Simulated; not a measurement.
# ScBe: one candidate structure

Aim: relax ScBe from this start, nickel arsenide type (P6_3/mmc, No. 194), and see where it ends.

Program: an electronic-structure code. Level of theory: DFT PBE, scalar-relativistic, plane waves, PAW. These are calculated values, not measurements.

1 further run of the same task is left out (it didn't finish).

### 1 The starting structure

Symmetry: P6_3/mmc, No. 194, hexagonal system. The conventional cell has a = 3.422 Å, b = 3.422 Å, c = 4.889 Å, α = 90.00°, β = 90.00°, γ = 120.00°. Sc (site symmetry -3m) is surrounded by 6 Be at 2.32 Å and 2 Sc at 2.44 Å. Be (site symmetry -6m2) has 6 Sc at 2.32 Å as nearest neighbours.

Structure file:

```
Sc Be
1.0
     3.42222    0.00000    0.00000
    -1.71111    2.96373    0.00000
     0.00000    0.00000    4.88889
Sc Be
2 2
Direct
  0.00000 0.00000 0.00000
  0.00000 0.00000 0.50000
  0.33333 0.66667 0.25000
  0.66667 0.33333 0.75000
```

### 2 A first look at the start

The input, input.yaml:

```yaml
crystal:
  lattice:
    - [3.4222209384, 0.0, 0.0]
    - [-1.7111104692, 2.96373027, 0.0]
    - [0.0, 0.0, 4.8888874648]
  atoms:
    - { symbol: Sc, position: [0.0, 0.0, 0.0] }
    - { symbol: Sc, position: [0.0, 0.0, 0.5] }
    - { symbol: Be, position: [0.3333333333, 0.6666666667, 0.25] }
    - { symbol: Be, position: [0.6666666667, 0.3333333333, 0.75] }
basis:
  ecutwfc: 420
kpoints:
  mp_grid: { grid: [6, 6, 4] }
hamiltonian:
  xc: pbe
scf:
  occupations: { method: gaussian, width: 0.1 }
  lower_state_search: "off"
output:
  forces: true
  stress: true
  eigenvalues: true
```

Started as:

```
dft run input.yaml --threads 1 --pin off --max-ram 2560MiB --backend cpu --events-out ev --progress --plain --runs-dir out
```

Standard output, cut to the lines that bear on the results:

```text
[...]
SCF converged after 6 iterations
Free energy (F): -4451.204015 eV
[...]
E sigma→0 (E₀):  -4451.196927 eV
Entropy (-TS):   -0.014174 eV (-3.544 meV/atom)
Fermi energy:    11.761109 eV
[...]
--- Forces (eV/Å), atoms counted from 1 ---
  atom   1  Sc    -0.00000000     0.00000000    -0.00000000
  atom   2  Sc    -0.00000000    -0.00000000     0.00000000
  atom   3  Be     0.00000000    -0.00000000     0.00000000
  atom   4  Be    -0.00000000     0.00000000     0.00000000
[...]
--- Stress (GPa, compression-positive) ---
       40.801042      -0.000000       0.000000
        0.000000      40.801042       0.000000
        0.000000       0.000000      48.884287
  P = ⅓ Tr σ = 43.4955 GPa (434.955 kbar)
--- Band table (eV; the first three rows and the last of 21) ---
  k-point 0: bands = ["-36.4071", "-35.9333", "-16.4353", "-14.9533", "-14.9533", "-14.5988", "-14.5988", "-13.9868", "4.7583", "8.8905", "10.7450", "10.7450", "11.0857", "11.4706", "12.9603", "12.9603", "14.6335"]
[...]
```

Wall time 2.4 s (1 thread of AMD EPYC 7R43 (Zen 3), shared host); peak memory 0.36 GiB.

Read-out: pressure 43.5 GPa, largest force 0.00 eV/Å, gap on this mesh none (metal). With stress or forces this large, a rough relaxation on a coarse mesh goes ahead of the careful one.

### 3 Coarse relaxation

input.yaml, as its differences from that of step 2:

```diff
@@ -23 +23,6 @@
   eigenvalues: true
+relax:
+  adjacent_minimum: "off"
+  f_tol: 0.04
+  max_steps: 70
+  cell: { stress_tol: 0.4 }
```

Started as:

```
dft run input.yaml --threads 1 --pin off --max-ram 2560MiB --backend cpu --events-out ev --progress --plain --runs-dir out
```

Standard output:

```text
Warning: RAYON_NUM_THREADS=1 ignored (pool sized by the plan → 1); use --threads N
Engine: dft, x86_64-unknown-linux-gnu
Pseudopotentials: kind: paw
Pseudopotential: Sc, paw, valence charge 11, recommended cutoff 420 eV (normal), Sc.paw
Pseudopotential: Be, paw, valence charge 2, recommended cutoff 420 eV (normal), Be.paw
Functional definition: PBE
  parameter kappa = 0.804
  parameter beta = 0.06672455060314922
  exchange = pbe_x(kappa = kappa, mu = beta*pi^2/3)
  correlation = pbe_c(beta = beta)
Crystal: 4 atoms, lattice volume = 49.586 Å³
Basis set: ecut = 420 eV, 953 PW (Γ), exchange–correlation on 48×48×72 points (8 copies of the dense FFT grid, shifted against one another)
Bands: 17, of which v1, the nominal top of the filled ones, is band 13 counted from 1 (12 counted from 0)
Symmetry: 24 space group operations
Space group: P63/mmc (ITA 194), of the structure as read, at distance tolerance 3.7e-5 Å
k-points: 21 of 144
Non-local potential: Sc, projectors of the file, l = 0: 3, l = 1: 2, l = 2: 3, l = 3: 1
Non-local potential: Be, projectors of the file, l = 0: 2, l = 1: 2, l = 2: 1
PAW form: soft (Blöchl's): semilocal exchange-correlation on the pseudo side does not see the compensation charge
PAW one-centre angular grid: Sc, 590 points (default); XC on 64 Gauss nodes
PAW one-centre angular grid: Be, 110 points (default); XC on 64 Gauss nodes
Initial density: superposition of atomic densities (neutral atoms: chi_scale 0, normalization atom), corrected by the library's trained network
Initial wavefunctions: pseudopotential atomic-orbital guess
Functional: x = pbe(κ = 0.804, μ = 0.2195149727645171), c = pbe(β = 0.06672455060314922)
SCF iter   1: F=—  HF=-4451.205704 eV  |F-HF|=—  |Δ(HF+E_count)|=         —  Δρ=7.09e-3  dr2=1.68e-2  ethr=1.77e-3  ⟨swp⟩=4.8  Hψ=1776  notcnv=0
preconditioner: auto → none  [metal: Δε(μ)=0.034 eV  Ē_g=3.681 eV  σ=0.100 eV  W_gap=0.19  n_scr=8 (ndim 8)  ℏωp=16.7 eV  f_vac=0.000  D(μ)=2.81/eV (n_scr^D=22)  sad-step TF]
SCF iter   2: F=—  HF=-4451.204908 eV  |F-HF|=—  |Δ(HF+E_count)|=   7.96e-4  Δρ=4.33e-3  dr2=6.73e-3  ethr=6.48e-5  ⟨swp⟩=1.0  Hψ=526  notcnv=0
SCF iter   3: F=—  HF=-4451.204045 eV  |F-HF|=—  |Δ(HF+E_count)|=   8.63e-4  Δρ=2.66e-4  dr2=1.49e-5  ethr=2.59e-5  ⟨swp⟩=2.0  Hψ=425  notcnv=0
SCF iter   4: F=—  HF=-4451.204015 eV  |F-HF|=—  |Δ(HF+E_count)|=   2.99e-5  Δρ=6.14e-5  dr2=2.21e-6  ethr=5.73e-8  ⟨swp⟩=2.1  Hψ=624  notcnv=0
SCF iter   5: F=—  HF=-4451.204015 eV  |F-HF|=—  |Δ(HF+E_count)|=   6.57e-7  Δρ=1.65e-5  dr2=1.47e-7  ethr=8.50e-9  ⟨swp⟩=2.5  Hψ=553  notcnv=0
SCF iter   6: F=-4451.204015 eV  HF=-4451.204015 eV  |F-HF|=4.28e-9  |Δ(HF+E_count)|=   2.92e-8  Δρ=4.05e-6  dr2=6.02e-9  ethr=3.85e-10  ⟨swp⟩=5.1  Hψ=1396  notcnv=0
SCF 1 converged in 6 iterations: F = -4451.204015 eV  dr2 = 6.02e-9
relax step   1: F+E_penalty+E_count = -4451.20401472 eV  Δ(F+E_penalty+E_count) = +0.000e0 eV  max|allowed force component| = 4.626e-17 eV/Å  Δτ_max = 0.0000 Å  P = +43.495 GPa  Ω = 49.586 Å³  (6 SCF iters, dr2 threshold 1.00e-7 eV, accepted)
Crystal: 4 atoms, lattice volume = 57.170 Å³
Basis set: ecut = 420 eV, 1121 PW (Γ), exchange–correlation on 48×48×72 points (8 copies of the dense FFT grid, shifted against one another)
Initial density: handed on by an earlier stage of this run
Initial wavefunctions: those handed on with the density
iter 1 solved again at ethr=4.60e-5 eV; its pass at ethr=3.10e-3 eV (dr2=1.20e-2 eV) is discarded
SCF iter   1: F=—  HF=-4452.747854 eV  |F-HF|=—  |Δ(HF+E_count)|=         —  Δρ=4.57e-3  dr2=1.20e-2  ethr=4.60e-5  ⟨swp⟩=1.0  Hψ=2234  notcnv=0
preconditioner: auto → Resta (q_TF=auto, 2.393 Å⁻¹)  ε∞=22.2  [insulator: Δε(μ)=0.128 eV  Ē_g=3.375 eV  σ=0.100 eV  W_gap=0.60  n_scr=20 (ndim 8)  ℏωp=15.5 eV  f_vac=0.000  D(μ)=2.69/eV (n_scr^D=22)  ε∞_Penn≈22.2]
SCF iter   2: F=—  HF=-4452.748193 eV  |F-HF|=—  |Δ(HF+E_count)|=   3.40e-4  Δρ=2.93e-3  dr2=5.31e-3  ethr=4.60e-5  ⟨swp⟩=1.0  Hψ=357  notcnv=0
SCF iter   3: F=—  HF=-4452.747874 eV  |F-HF|=—  |Δ(HF+E_count)|=   3.19e-4  Δρ=5.88e-4  dr2=2.23e-4  ethr=2.04e-5  ⟨swp⟩=2.0  Hψ=445  notcnv=0
SCF iter   4: F=—  HF=-4452.747719 eV  |F-HF|=—  |Δ(HF+E_count)|=   1.55e-4  Δρ=2.00e-4  dr2=3.24e-5  ethr=8.59e-7  ⟨swp⟩=2.2  Hψ=478  notcnv=0
SCF iter   5: F=—  HF=-4452.747714 eV  |F-HF|=—  |Δ(HF+E_count)|=   4.44e-6  Δρ=4.37e-5  dr2=7.41e-7  ethr=1.25e-7  ⟨swp⟩=2.1  Hψ=439  notcnv=0
SCF iter   6: F=-4452.747715 eV  HF=-4452.747715 eV  |F-HF|=3.14e-8  |Δ(HF+E_count)|=   2.77e-7  Δρ=1.15e-5  dr2=8.68e-8  ethr=1.54e-9  ⟨swp⟩=5.0  Hψ=1527  notcnv=0
SCF 2 converged in 6 iterations: F = -4452.747715 eV  dr2 = 8.68e-8
relax step   2: F+E_penalty+E_count = -4452.74771474 eV  Δ(F+E_penalty+E_count) = -1.544e0 eV  max|allowed force component| = 7.864e-17 eV/Å  Δτ_max = 0.0000 Å  P = +23.518 GPa  Ω = 57.170 Å³  energy of the carried Pulay correction = -1.919e-3 eV  (6 SCF iters, dr2 threshold 4.00e-7 eV, accepted)
Crystal: 4 atoms, lattice volume = 63.273 Å³
Basis set: ecut = 420 eV, 1241 PW (Γ), exchange–correlation on 48×48×72 points (8 copies of the dense FFT grid, shifted against one another)
iter 1 solved again at ethr=5.49e-5 eV; its pass at ethr=3.10e-3 eV (dr2=1.43e-2 eV) is discarded
SCF iter   1: F=—  HF=-4453.480520 eV  |F-HF|=—  |Δ(HF+E_count)|=         —  Δρ=3.95e-3  dr2=1.43e-2  ethr=5.49e-5  ⟨swp⟩=1.0  Hψ=2428  notcnv=0
preconditioner: auto → Kerker (q_TF=auto, 2.352 Å⁻¹)  [metal: Δε(μ)=0.076 eV  Ē_g=3.150 eV  σ=0.100 eV  W_gap=0.38  n_scr=22 (ndim 8)  ℏωp=14.8 eV  f_vac=0.000  D(μ)=4.80/eV (n_scr^D=54)]
SCF iter   2: F=—  HF=-4453.479297 eV  |F-HF|=—  |Δ(HF+E_count)|=   1.22e-3  Δρ=2.29e-3  dr2=4.71e-3  ethr=5.49e-5  ⟨swp⟩=1.0  Hψ=357  notcnv=0
SCF iter   3: F=—  HF=-4453.478445 eV  |F-HF|=—  |Δ(HF+E_count)|=   8.51e-4  Δρ=6.12e-4  dr2=4.01e-4  ethr=1.81e-5  ⟨swp⟩=1.4  Hψ=383  notcnv=0
SCF iter   4: F=—  HF=-4453.478347 eV  |F-HF|=—  |Δ(HF+E_count)|=   9.81e-5  Δρ=2.22e-4  dr2=3.87e-5  ethr=1.54e-6  ⟨swp⟩=2.0  Hψ=432  notcnv=0
SCF iter   5: F=—  HF=-4453.478314 eV  |F-HF|=—  |Δ(HF+E_count)|=   3.34e-5  Δρ=4.09e-5  dr2=9.60e-7  ethr=1.49e-7  ⟨swp⟩=2.1  Hψ=481  notcnv=0
SCF iter   6: F=-4453.478314 eV  HF=-4453.478314 eV  |F-HF|=5.33e-9  |Δ(HF+E_count)|=   1.96e-7  Δρ=9.52e-6  dr2=6.07e-8  ethr=1.54e-9  ⟨swp⟩=4.7  Hψ=1398  notcnv=0
SCF 3 converged in 6 iterations: F = -4453.478314 eV  dr2 = 6.07e-8
relax step   3: F+E_penalty+E_count = -4453.47831405 eV  Δ(F+E_penalty+E_count) = -7.306e-1 eV  max|allowed force component| = 5.089e-17 eV/Å  Δτ_max = 0.0000 Å  P = +13.646 GPa  Ω = 63.273 Å³  energy of the carried Pulay correction = -3.288e-3 eV  (6 SCF iters, dr2 threshold 4.00e-7 eV, accepted)
[... from here on, the SCF cycles and remarks between the steps are left out ...]
relax step   4: F+E_penalty+E_count = -4453.87617430 eV  Δ(F+E_penalty+E_count) = -3.979e-1 eV  max|allowed force component| = 1.619e-16 eV/Å  Δτ_max = 0.0000 Å  P = +7.148 GPa  Ω = 68.657 Å³  energy of the carried Pulay correction = -4.389e-3 eV  (6 SCF iters, dr2 threshold 4.00e-7 eV, accepted)
relax step   5: F+E_penalty+E_count = -4454.07766138 eV  Δ(F+E_penalty+E_count) = -2.015e-1 eV  max|allowed force component| = 1.272e-17 eV/Å  Δτ_max = 0.0000 Å  P = +3.335 GPa  Ω = 72.509 Å³  energy of the carried Pulay correction = -5.131e-3 eV  (6 SCF iters, dr2 threshold 4.00e-7 eV, accepted)
relax step   6: F+E_penalty+E_count = -4454.18924773 eV  Δ(F+E_penalty+E_count) = -1.116e-1 eV  max|allowed force component| = 2.012e-16 eV/Å  Δτ_max = 0.0000 Å  P = +0.933 GPa  Ω = 74.855 Å³  energy of the carried Pulay correction = -5.578e-3 eV  (6 SCF iters, dr2 threshold 4.00e-7 eV, accepted)
relax step   7: F+E_penalty+E_count = -4454.28898763 eV  Δ(F+E_penalty+E_count) = -9.974e-2 eV  max|allowed force component| = 1.087e-16 eV/Å  Δτ_max = 0.0000 Å  P = +1.255 GPa  Ω = 73.457 Å³  energy of the carried Pulay correction = -5.378e-3 eV  (6 SCF iters, dr2 threshold 4.00e-7 eV, accepted)
relax step   8: F+E_penalty+E_count = -4454.37894855 eV  Δ(F+E_penalty+E_count) = -8.996e-2 eV  max|allowed force component| = 6.939e-17 eV/Å  Δτ_max = 0.0000 Å  P = +0.057 GPa  Ω = 73.244 Å³  energy of the carried Pulay correction = -5.381e-3 eV  (6 SCF iters, dr2 threshold 4.00e-7 eV, accepted)
relax step   9: F+E_penalty+E_count = -4454.45148828 eV  Δ(F+E_penalty+E_count) = -7.254e-2 eV  max|allowed force component| = 3.816e-17 eV/Å  Δτ_max = 0.0000 Å  P = -0.402 GPa  Ω = 71.473 Å³  energy of the carried Pulay correction = -5.107e-3 eV  (6 SCF iters, dr2 threshold 4.00e-7 eV, accepted)
relax step  10: F+E_penalty+E_count = -4454.45798491 eV  Δ(F+E_penalty+E_count) = -6.497e-3 eV  max|allowed force component| = 1.012e-17 eV/Å  Δτ_max = 0.0000 Å  P = -0.083 GPa  Ω = 69.467 Å³  energy of the carried Pulay correction = -4.766e-3 eV  (6 SCF iters, dr2 threshold 4.00e-7 eV, accepted)
relax step  11: F+E_penalty+E_count = -4454.46158095 eV  Δ(F+E_penalty+E_count) = -3.596e-3 eV  max|allowed force component| = 2.255e-17 eV/Å  Δτ_max = 0.0000 Å  P = +0.157 GPa  Ω = 69.867 Å³  energy of the carried Pulay correction = -4.830e-3 eV  (6 SCF iters, dr2 threshold 4.00e-7 eV, accepted)
relax step  12: F+E_penalty+E_count = -4454.79634787 eV  Δ(F+E_penalty+E_count) = -3.348e-1 eV  max|allowed force component| = 2.689e-17 eV/Å  Δτ_max = 0.0000 Å  P = +4.840 GPa  Ω = 69.867 Å³  stress off target by 1.27e1 GPa  SCF on the basis re-selected at this cell (its energy is not comparable with the rows above)  (7 SCF iters)
relax step  13: F+E_penalty+E_count = -4454.96916142 eV  Δ(F+E_penalty+E_count) = -1.728e-1 eV  max|allowed force component| = 1.388e-17 eV/Å  Δτ_max = 0.0000 Å  P = +4.228 GPa  Ω = 70.053 Å³  energy of the carried Pulay correction = -3.834e-5 eV  (6 SCF iters, dr2 threshold 4.00e-7 eV, accepted)
relax step  14: F+E_penalty+E_count = -4455.11360091 eV  Δ(F+E_penalty+E_count) = -1.444e-1 eV  max|allowed force component| = 6.650e-18 eV/Å  Δτ_max = 0.0000 Å  P = +2.247 GPa  Ω = 71.837 Å³  energy of the carried Pulay correction = -3.480e-4 eV  (6 SCF iters, dr2 threshold 4.00e-7 eV, accepted)
relax step  15: F+E_penalty+E_count = -4455.23190226 eV  Δ(F+E_penalty+E_count) = -1.183e-1 eV  max|allowed force component| = 7.083e-18 eV/Å  Δτ_max = 0.0000 Å  P = +2.075 GPa  Ω = 71.691 Å³  energy of the carried Pulay correction = -3.298e-4 eV  (6 SCF iters, dr2 threshold 4.00e-7 eV, accepted)
relax step  16: F+E_penalty+E_count = -4455.31170715 eV  Δ(F+E_penalty+E_count) = -7.980e-2 eV  max|allowed force component| = 1.156e-17 eV/Å  Δτ_max = 0.0000 Å  P = +0.752 GPa  Ω = 72.691 Å³  energy of the carried Pulay correction = -5.084e-4 eV  (6 SCF iters, dr2 threshold 4.00e-7 eV, accepted)
relax step  17: F+E_penalty+E_count = -4455.34730407 eV  Δ(F+E_penalty+E_count) = -3.560e-2 eV  max|allowed force component| = 1.330e-17 eV/Å  Δτ_max = 0.0000 Å  P = -0.033 GPa  Ω = 73.093 Å³  energy of the carried Pulay correction = -5.848e-4 eV  (6 SCF iters, dr2 threshold 4.00e-7 eV, accepted)
relax step  18: F+E_penalty+E_count = -4455.34827085 eV  Δ(F+E_penalty+E_count) = -9.668e-4 eV  max|allowed force component| = 1.156e-17 eV/Å  Δτ_max = 0.0000 Å  P = +0.011 GPa  Ω = 72.965 Å³  energy of the carried Pulay correction = -5.638e-4 eV  (6 SCF iters, dr2 threshold 4.00e-7 eV, accepted)
Basis set: ecut = 420 eV, 1455 PW (Γ), exchange–correlation on 48×48×120 points (8 copies of the dense FFT grid, shifted against one another)
iter 1 solved again at ethr=5.84e-8 eV; its pass at ethr=3.10e-3 eV (dr2=1.52e-5 eV) is discarded
SCF iter   1: F=—  HF=-4455.352770 eV  |F-HF|=—  |Δ(HF+E_count)|=         —  Δρ=2.47e-4  dr2=6.41e-6  ethr=5.84e-8  ⟨swp⟩=2.5  Hψ=2534  notcnv=0
preconditioner: auto → none  [insulator: Δε(μ)=0.132 eV  Ē_g=2.958 eV  σ=0.100 eV  W_gap=0.61  n_scr=10 (ndim 8)  ℏωp=13.7 eV  f_vac=0.000  D(μ)=2.41/eV (n_scr^D=24)  ε∞_Penn≈22.6]
SCF iter   2: F=—  HF=-4455.352715 eV  |F-HF|=—  |Δ(HF+E_count)|=   5.53e-5  Δρ=1.20e-4  dr2=1.32e-6  ethr=2.46e-8  ⟨swp⟩=2.0  Hψ=631  notcnv=0
SCF iter   3: F=—  HF=-4455.352720 eV  |F-HF|=—  |Δ(HF+E_count)|=   5.08e-6  Δρ=1.07e-5  dr2=5.30e-8  ethr=5.08e-9  ⟨swp⟩=2.0  Hψ=554  notcnv=0
SCF iter   4: F=—  HF=-4455.352720 eV  |F-HF|=—  |Δ(HF+E_count)|=   3.99e-8  Δρ=3.95e-6  dr2=2.00e-8  ethr=2.04e-10  ⟨swp⟩=2.2  Hψ=538  notcnv=0
SCF iter   5: F=—  HF=-4455.352720 eV  |F-HF|=—  |Δ(HF+E_count)|=   1.80e-9  Δρ=1.67e-6  dr2=3.06e-9  ethr=7.70e-11  ⟨swp⟩=1.7  Hψ=416  notcnv=0
SCF iter   6: F=-4455.352720 eV  HF=-4455.352720 eV  |F-HF|=1.06e-10  |Δ(HF+E_count)|=  2.61e-10  Δρ=3.50e-7  dr2=1.52e-10  ethr=9.85e-12  ⟨swp⟩=3.3  Hψ=1006  notcnv=0
SCF 19 converged in 6 iterations: F = -4455.352720 eV  dr2 = 1.52e-10
relax step  19: F+E_penalty+E_count = -4455.35271999 eV  Δ(F+E_penalty+E_count) = -4.449e-3 eV  max|allowed force component| = 1.850e-17 eV/Å  Δτ_max = 0.0000 Å  P = +0.103 GPa  Ω = 72.965 Å³  stress off target by 3.05e-1 GPa  SCF on the basis re-selected at this cell (its energy is not comparable with the rows above)  (6 SCF iters)
basis re-selected at this cell: Δ(F+E_penalty+E_count) = -4.449e-3 eV, ΔP = +0.092 GPa vs the last step (what re-selecting the basis moved, of the pressure what is left beyond the Pulay correction that the steps carried, after the strain that the cell walked since its last selection, with what the two solves' SCF thresholds leave and, on support functions, any second-order correction that the steps lacked; it is no measure of the basis error at this ecutwfc). The dense FFT grid was sized anew with the basis: this SCF ran on 24×24×60 points, the steps before it on 24×24×48, so part of this shift can come from that change (see relax.cell in the input reference). This SCF's stress stands 3.05e-1 GPa from its target on what of the cell is left free (relax.cell.stress_tol is 4.00e-1 GPa) and its largest allowed force component is 1.85e-17 eV/Å (relax.f_tol is 4.00e-2 eV/Å): within both
SCF converged after 6 iterations
Free energy (F): -4455.352720 eV
Harris-Foulkes:  -4455.352720 eV  (|F-HF|=1.06e-10)
Internal energy: -4455.340662 eV  (E = F + TS)
E sigma→0 (E₀):  -4455.346691 eV
Entropy (-TS):   -0.012058 eV (-3.015 meV/atom)
Fermi energy:    7.480606 eV
--- Per-component energies (eV) ---
  E_band       = -357.900797
  E_kinetic    = 554.660010
  E_local      = -1937.470449  (includes V_loc(G=0)·N_el)
  E_nonlocal   = 175.199860
  E_hartree    = 689.514028
  E_xc         = -244.609396
  E_vxc        = -295.203090  (∫ρ·V_xc dr)
  E_paw        = -2029.602409  (= ΣΔE_a)
  E_vpaw       = -234.115705  (= ΣTr[D̂ρ^β])
  E_aug_tail   = 0.000017  (compensation charges beyond the density's cutoff)
  E_ewald      = -1663.032324
  E_smearing   = -0.012058  (= −TS)
  E_closure    = 0.000000  (closes the sum)
  Σ components = -4455.352720   (vs F -4455.352720, Δ=0.00e0)
--- Forces (eV/Å), atoms counted from 1 ---
  atom   1  Sc    -0.00000000     0.00000000    -0.00000000
  atom   2  Sc     0.00000000    -0.00000000     0.00000000
  atom   3  Be    -0.00000000    -0.00000000     0.00000000
  atom   4  Be     0.00000000     0.00000000    -0.00000000
  max |Σ_I F_I| component: 1.16e-18 eV/Å
--- Stress (GPa, compression-positive) ---
        0.001966       0.000000      -0.000000
        0.000000       0.001966      -0.000000
       -0.000000      -0.000000       0.305002
  P = ⅓ Tr σ = 0.1030 GPa (1.030 kbar)
--- Band table (eV; the first three rows and the last of 21) ---
  k-point 0: bands = ["-41.8673", "-41.8662", "-20.5364", "-20.5091", "-20.2977", "-20.2977", "-20.2962", "-20.2962", "1.1429", "3.0325", "3.6481", "6.9721", "8.5108", "9.0946", "9.0946", "9.3520", "9.3520"]
  k-point 1: bands = ["-41.8672", "-41.8663", "-20.5324", "-20.5131", "-20.2975", "-20.2975", "-20.2964", "-20.2964", "1.2900", "2.3902", "4.4345", "6.4882", "8.7497", "9.1313", "9.1313", "9.3133", "9.3133"]
  k-point 2: bands = ["-41.8667", "-41.8667", "-20.5227", "-20.5227", "-20.2970", "-20.2970", "-20.2970", "-20.2970", "1.7194", "1.7194", "5.5092", "5.5092", "9.0920", "9.0920", "9.2213", "9.2213", "9.2213"]
  k-point 20: bands = ["-41.8135", "-41.8135", "-20.5397", "-20.5397", "-20.5391", "-20.5391", "-20.4590", "-20.4590", "6.0663", "6.0663", "6.3767", "6.3767", "7.0254", "7.0254", "7.2006", "7.2006", "8.5952"]
--- Relaxed structure (17 steps of the walk, 17 accepted, 2 SCFs on fresh bases) ---
  F+E_penalty+E_count = -4455.35271999 eV   max|allowed force component| = 1.850e-17 eV/Å   (the final SCF, on the basis selected at the relaxed cell)
  cell:  # Å, volume = 72.9651 Å³
    - [3.2172472331815154, 3.265133912111135e-32, -6.877113551149827e-34]
    - [-1.6086236165907577, 2.7862178341903903, 1.6259356764426643e-34]
    - [-9.824448754042317e-34, -2.990049620795487e-34, 8.139836250076826]
  atoms:
    - { symbol: Sc, position: [-4.683529870055986e-34, -7.027166222150009e-35, 4.00095648315011e-36] }
    - { symbol: Sc, position: [-4.098198217732774e-34, 2.226609020299549e-34, 0.5] }
    - { symbol: Be, position: [0.3333333333333333, 0.6666666666666666, 0.25] }
    - { symbol: Be, position: [0.6666666666666666, 0.3333333333333333, 0.7500000000000001] }
```

It took 47 s on 1 thread of AMD EPYC 7R43 (Zen 3), shared host; peak memory 0.4 GiB.

Relaxation path:

| step | energy from step 1 (eV/cell) | largest force component (eV/Å) | pressure (GPa) | volume (Å³) |
| --- | --- | --- | --- | --- |
| 1 | 0.0000 | 0.0000 | 43.50 | 49.59 |
| 2 | -1.5437 | 0.0000 | 23.52 | 57.17 |
| 3 | -2.2743 | 0.0000 | 13.65 | 63.27 |
| 4 | -2.6722 | 0.0000 | 7.15 | 68.66 |
| 5 | -2.8736 | 0.0000 | 3.33 | 72.51 |
| 6 | -2.9852 | 0.0000 | 0.93 | 74.86 |
| 7 | -3.0850 | 0.0000 | 1.25 | 73.46 |
| 8 | -3.1749 | 0.0000 | 0.06 | 73.24 |
| 9 | -3.2475 | 0.0000 | -0.40 | 71.47 |
| 10 | -3.2540 | 0.0000 | -0.08 | 69.47 |
| 11 | -3.2576 | 0.0000 | 0.16 | 69.87 |
| 12 | -3.5923 | 0.0000 | 4.84 | 69.87 |
| 13 | -3.7651 | 0.0000 | 4.23 | 70.05 |
| 14 | -3.9096 | 0.0000 | 2.25 | 71.84 |
| 15 | -4.0279 | 0.0000 | 2.08 | 71.69 |
| 16 | -4.1077 | 0.0000 | 0.75 | 72.69 |
| 17 | -4.1433 | 0.0000 | -0.03 | 73.09 |
| 18 | -4.1443 | 0.0000 | 0.01 | 72.97 |
| 19 | -4.1487 | 0.0000 | 0.10 | 72.97 |

Step 1 is the start. Steps 12, 19 each repeat the geometry before them on a plane-wave basis chosen anew, so the energy can jump there without any move.

|  | before | after | change |
| --- | --- | --- | --- |
| a (Å) | 3.422 | 3.217 | -6.0 % |
| b (Å) | 3.422 | 3.217 | -6.0 % |
| c (Å) | 4.889 | 8.140 | +66.5 % |
| volume (Å³/atom) | 12.40 | 18.24 | +47.1 % |
| shortest distance (Å) | 2.323 | 2.755 | +18.6 % |
| space group (0.01 Å) | P6_3/mmc | P6_3/mmc | same |

The run keeps the 24 symmetry operations of the start, so it could not have lowered the symmetry.

[end of part 1 of 2]
